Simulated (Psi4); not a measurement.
# PBE/def2-TZVPPD (core potential) run of InCl (SMILES [Cl][In])

What is the vertical singlet–triplet gap of InCl at PBE/def2-TZVPPD (core potential)? The job is set up through a Python script.

Program for the calculation: Psi4 1.11.

2 further runs of the same task are left out: 1 that didn't finish, 1 set aside as unsound or not needed.

**1. The molecule**

InCl has 2 atoms, charge 0, and is taken as a singlet. SMILES: `[Cl][In]`. Geometry: relaxed at PBE0-D4/def2-TZVP.

Bond lengths: Cl1–In2 2.414 Å.

**2. Energy and gradient at PBE/def2-TZVPPD (core potential)**

The input, clin.xyz:

```xyz
2
ClIn
Cl     0.000000     0.000000    -0.013930
In     0.000000     0.000000     2.399590
```

The input, run.py:

```python
import psi4

psi4.set_memory('2200 MB')
psi4.set_num_threads(1)
psi4.core.set_output_file('clin.out', False)

with open('clin.xyz') as f:
    atoms = ''.join(f.readlines()[2:])
geom = psi4.geometry('0 1\n' + atoms + 'symmetry c1\nno_reorient\nno_com')

options = {'basis': 'def2-TZVPPD', 'puream': True, 'e_convergence': 1e-09, 'd_convergence': 1e-08, 'scf_type': 'pk', 'dft_radial_points': 99, 'dft_spherical_points': 590}
psi4.set_options(options)

energy_value = psi4.gradient("pbe")
print('gradient / Eh bohr^-1')
print(energy_value.np.round(6))
```

Run with:

```
$ python run.py
```

clin.out:

```text
[...]
    !!!  WARNING: ECP capability is in beta. Please check occupations closely.  !!!
[...]
  Running in c1 symmetry.
[...]
  Nuclear repulsion =   78.274165620831809
[...]
  Multiplicity = 1
[...]
  Nalpha       = 19
  Nbeta        = 19
[...]
    Number of basis functions: 107
[...]
   @RKS iter   1:  -650.01821032692840   -6.66888e-01   6.99252e-03 DIIS/ADIIS
[...]
   @RKS iter  11:  -650.24937392062031   -2.78533e-11   5.09010e-09 DIIS
[...]
    Orbital Energies [Eh]
    ---------------------
    Doubly Occupied:
       1A   -100.612947     2A     -9.127265     3A     -6.945333
       4A     -6.943039     5A     -6.943039     6A     -4.489388
       7A     -2.931872     8A     -2.931872     9A     -2.924701
      10A     -0.717682    11A     -0.697243    12A     -0.697243
      13A     -0.691601    14A     -0.691601    15A     -0.667026
      16A     -0.349203    17A     -0.257510    18A     -0.257510
      19A     -0.233678
[...]
  @RKS Final Energy:  -650.24937392062031
   => Energetics <=
    Nuclear Repulsion Energy =             78.2741656208318091
    One-Electron Energy =               -1127.3190536584529582
    Two-Electron Energy =                 443.5802000592354943
    DFT Exchange-Correlation Energy =     -44.7846859422347023
    Empirical Dispersion Energy =           0.0000000000000000
    VV10 Nonlocal Energy =                  0.0000000000000000
    Total Energy =                       -650.2493739206203145
[...]
 Multipole Moments:
 ------------------------------------------------------------------------------------
     Multipole            Electronic (a.u.)      Nuclear  (a.u.)        Total (a.u.)
 ------------------------------------------------------------------------------------
 L = 1.  Multiply by 2.5417464519 to convert [e a0] to [Debye]
 Dipole X            :         -0.0000000            0.0000000           -0.0000000
 Dipole Y            :         -0.0000000            0.0000000           -0.0000000
 Dipole Z            :        -93.4315688           94.7784201            1.3468513
 Magnitude           :                                                    1.3468513
[...]
  -Total Gradient:
     Atom            X                  Y                   Z
    ------   -----------------  -----------------  -----------------
       1        0.000000000252     0.000000000458     0.004737141656
       2       -0.000000000253    -0.000000000459    -0.004733608458
[...]
```

Standard output:

```text
gradient / Eh bohr^-1
[[ 0.        0.        0.004737]
 [-0.       -0.       -0.004734]]
```

Wall time 14 s (1 thread of Intel Xeon 6975P-C (Granite Rapids), shared host); peak memory 0.76 GiB.

**3. The triplet: a single-point energy at UPBE/def2-TZVPPD (core potential)**

clin.xyz is that of step 2.

The input, run.py:

```python
import psi4

psi4.set_memory(2200000000)
psi4.set_num_threads(1)
psi4.set_output_file('run.log', False)

with open('clin.xyz') as f:
    atoms = ''.join(f.readlines()[2:])
geom = psi4.geometry('0 3\n' + atoms + 'symmetry c1')

options = {'basis': 'def2-TZVPPD', 'reference': 'uks', 'puream': True, 'e_convergence': 1e-09, 'd_convergence': 1e-08, 'scf_type': 'pk', 'dft_radial_points': 99, 'dft_spherical_points': 590, 'maxiter': 100}
psi4.set_options(options)

E = psi4.energy("pbe", molecule=geom)
print(f'pbe energy: {E:.10f} Eh')
```

Run with:

```
$ python run.py
```

run.log:

```text
[...]
    !!!  WARNING: ECP capability is in beta. Please check occupations closely.  !!!
[...]
  Running in c1 symmetry.
[...]
  Nuclear repulsion =   78.274165620831809
[...]
  Multiplicity = 3
[...]
  Nalpha       = 20
  Nbeta        = 18
[...]
    Number of basis functions: 107
[...]
   @UKS iter   1:  -649.72184965432416   -3.38518e-01   7.38758e-03 DIIS/ADIIS
[...]
   @UKS iter  13:  -650.11923343856938   -6.82121e-12   5.06048e-09 DIIS
[...]
   @S^2 Observed:                2.002511370E+00
[...]
    Orbital Energies [Eh]
    ---------------------
    Alpha Occupied:
       1A   -100.667105     2A     -9.179529     3A     -7.004173
       4A     -6.993410     5A     -6.992576     6A     -4.514295
       7A     -2.959690     8A     -2.954943     9A     -2.949010
      10A     -0.760203    11A     -0.724484    12A     -0.719629
      13A     -0.718796    14A     -0.715992    15A     -0.703983
      16A     -0.389353    17A     -0.295114    18A     -0.292829
      19A     -0.282136    20A     -0.119381
    Alpha Virtual:
      21A     -0.114626    22A     -0.051418    23A     -0.013389
      24A      0.029227    25A      0.031309    26A      0.034880
[...]
  @UKS Final Energy:  -650.11923343856938
   => Energetics <=
    Nuclear Repulsion Energy =             78.2741656208318091
    One-Electron Energy =               -1125.9554123854618410
    Two-Electron Energy =                 442.3065129870155943
    DFT Exchange-Correlation Energy =     -44.7444996609549577
    Empirical Dispersion Energy =           0.0000000000000000
    VV10 Nonlocal Energy =                  0.0000000000000000
    Total Energy =                       -650.1192334385693812
[...]
 Multipole Moments:
 ------------------------------------------------------------------------------------
     Multipole            Electronic (a.u.)      Nuclear  (a.u.)        Total (a.u.)
 ------------------------------------------------------------------------------------
 L = 1.  Multiply by 2.5417464519 to convert [e a0] to [Debye]
 Dipole X            :          0.0000010            0.0000000            0.0000010
 Dipole Y            :          0.0000007            0.0000000            0.0000007
 Dipole Z            :         37.8522625          -37.0969316            0.7553309
 Magnitude           :                                                    0.7553309
[...]
```

Standard output:

```text
pbe energy: -650.1192334386 Eh
```

It took 9.6 s on 1 thread of Intel Xeon 6975P-C (Granite Rapids), shared host; peak memory 0.75 GiB.

**4. What came out**

Level: PBE/def2-TZVPPD (core potential).

| quantity | value |
| --- | --- |
| singlet: total energy | -650.24937 Eh |
| singlet: dipole moment | 3.42 D |
| singlet: HOMO energy | -6.36 eV |
| singlet: LUMO energy | -2.48 eV |
| singlet: HOMO–LUMO gap | 3.88 eV |
| singlet: largest force on an atom | 0.244 eV/Å |
| triplet: total energy | -650.11923 Eh |
| triplet: dipole moment | 1.92 D |
| triplet: HOMO energy (highest over α and β) | -3.25 eV |
| triplet: ⟨S²⟩ | 2.003 |
| vertical energy of the triplet above the singlet | 3.541 eV |

At this shape the triplet lies 3.54 eV (342 kJ/mol) above the singlet.
